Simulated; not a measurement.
# Two self-consistent states of Ni2Pt

Aim: solve Ni2Pt (a known structure type filled with other elements, at an estimated volume) from each of its saved states, at one geometry and mesh, and see which is lowest and how they differ.

Method: DFT, PBE, spin-orbit coupling, plane waves, PAW.

## Step 1: Geometry

It takes space group Fm-3m (No. 225, cubic). The conventional cell has a = 5.268 Å, b = 5.268 Å, c = 5.268 Å, α = 90.00°, β = 90.00°, γ = 90.00°. Around Ni (site symmetry -43m) lie 4 Pt at 2.28 Å. Around Pt (site symmetry m-3m) lie 8 Ni at 2.28 Å.

Structure file:

```
Ni Pt
1.0
     2.63376    2.63376    5.26753
     5.26753    2.63376    2.63376
     2.63376    5.26753    2.63376
Ni Pt
4 2
Cartesian
  1.3169 1.3169 1.3169
  6.5844 6.5844 6.5844
  3.9506 3.9506 3.9506
  9.2182 9.2182 9.2182
  0.0000 0.0000 0.0000
  5.2675 5.2675 5.2675
```

The states: A, Ni1 along (0.48, 0.48, 0.74), Ni2 along (0.48, 0.48, 0.74), Ni3 along (0.48, 0.48, 0.74), Ni4 along (0.48, 0.48, 0.74) (spin-orbit spin); B, no atom with a moment over 0.3 μB (spin-orbit spin). Each run reads its own saved solution as saved_state.

## Step 2: Run from state A

input.yaml

```yaml
crystal:
  lattice:
    - [2.63376496, 2.63376496, 5.26752992]
    - [5.26752992, 2.63376496, 2.63376496]
    - [2.63376496, 5.26752992, 2.63376496]
  atoms:
    - { symbol: Ni, position: [0.125, 0.125, 0.125], spin: 2, spin_axis: [0.40825, 0.40825, 0.8165] }
    - { symbol: Ni, position: [0.625, 0.625, 0.625], spin: 2, spin_axis: [0.40825, 0.40825, 0.8165] }
    - { symbol: Ni, position: [0.375, 0.375, 0.375], spin: 2, spin_axis: [0.40825, 0.40825, 0.8165] }
    - { symbol: Ni, position: [0.875, 0.875, 0.875], spin: 2, spin_axis: [0.40825, 0.40825, 0.8165] }
    - { symbol: Pt, position: [0.0, 0.0, 0.0] }
    - { symbol: Pt, position: [0.5, 0.5, 0.5] }
kpoints:
  mp_grid: { grid: [6, 6, 6], shift: [0.0, 0.0, 0.0] }
  band_path:
    path:
      - [0.75, 1.125, 1.125]
      - [0.0, 0.0, 0.0]
      - [1.0, 1.0, 1.0]
      - [0.75, 1.0, 1.25]
      - [0.5, 0.5, 1.0]
    npoints: 13
magnetization:
  noncollinear: true
  spin_orbit: true
scf:
  occupations: { method: cold, width: 0.2715 }
  lower_state_search: "off"
  max_iter: 200
hamiltonian:
  pseudopotentials: { kind: paw_fr }
  xc: pbe
basis:
  ecutwfc: 420
  fft_grid_basis: typed
output:
  forces: true
  stress: true
  eigenvalues: true
  bader: true
  populations: true
  elf: true
  write_potential: true
  volumetric_format: npy
  dos:
    e_range: [-12, 8]
    de: 0.05
    projected: { site_lists: { Ni: [Ni], Pt: [Pt] } }
    method: { smearing: { sigma: 0.1, scheme: gaussian } }
checkpoint:
  read: saved_state
```

## Step 4: Run from state B

input.yaml

```yaml
crystal:
  lattice:
    - [2.63376496, 2.63376496, 5.26752992]
    - [5.26752992, 2.63376496, 2.63376496]
    - [2.63376496, 5.26752992, 2.63376496]
  atoms:
    - { symbol: Ni, position: [0.125, 0.125, 0.125], spin: 2, spin_axis: [0.40825, 0.8165, 0.40825] }
    - { symbol: Ni, position: [0.625, 0.625, 0.625], spin: -2, spin_axis: [0.40825, 0.8165, 0.40825] }
    - { symbol: Ni, position: [0.375, 0.375, 0.375], spin: 2, spin_axis: [0.40825, 0.8165, 0.40825] }
    - { symbol: Ni, position: [0.875, 0.875, 0.875], spin: -2, spin_axis: [0.40825, 0.8165, 0.40825] }
    - { symbol: Pt, position: [0.0, 0.0, 0.0] }
    - { symbol: Pt, position: [0.5, 0.5, 0.5] }
kpoints:
  mp_grid: { grid: [6, 6, 6], shift: [0.0, 0.0, 0.0] }
magnetization:
  noncollinear: true
  spin_orbit: true
scf:
  occupations: { method: cold, width: 0.2715 }
  lower_state_search: "off"
  max_iter: 200
hamiltonian:
  pseudopotentials: { kind: paw_fr }
  xc: pbe
basis:
  ecutwfc: 420
  fft_grid_basis: typed
output:
  forces: true
  stress: true
  eigenvalues: true
  bader: true
  populations: true
  elf: true
  write_potential: true
  volumetric_format: npy
  dos:
    e_range: [-12, 8]
    de: 0.05
    projected: { site_lists: { Ni: [Ni], Pt: [Pt] } }
    method: { smearing: { sigma: 0.1, scheme: gaussian } }
checkpoint:
  read: saved_state
```

(Steps that only read results are left out.)

**Question.** What will these runs give? Wanted: for each run, free energy; largest site moment; size of the net moment; gap; pressure; largest force.

The runs gave:

```
state  free energy (meV/atom)  largest site moment (μB)  size of the net moment (μB/cell)  gap (eV)  pressure (GPa)  largest force (eV/Å)  SCF cycles
    A                     0.0                      0.42                              2.15     metal            64.1                  0.01          17
    B                     1.0                      0.00                              0.00     metal            63.3                  0.02          16
```

What this shows: States A and B are level within 1 meV per atom. At the same volume their pressures differ by 0.8 GPa.

Caveats: the k mesh is coarse if the cell is a metal; atoms or cell far from equilibrium; wide smearing; the SCF threshold is loose for a stress.

Of two timed runs behind this (inputs of 6 atoms), the shorter took 8.1 min of wall time and the longer 11 min, on 2 threads (processor not recorded). The program was a development build.
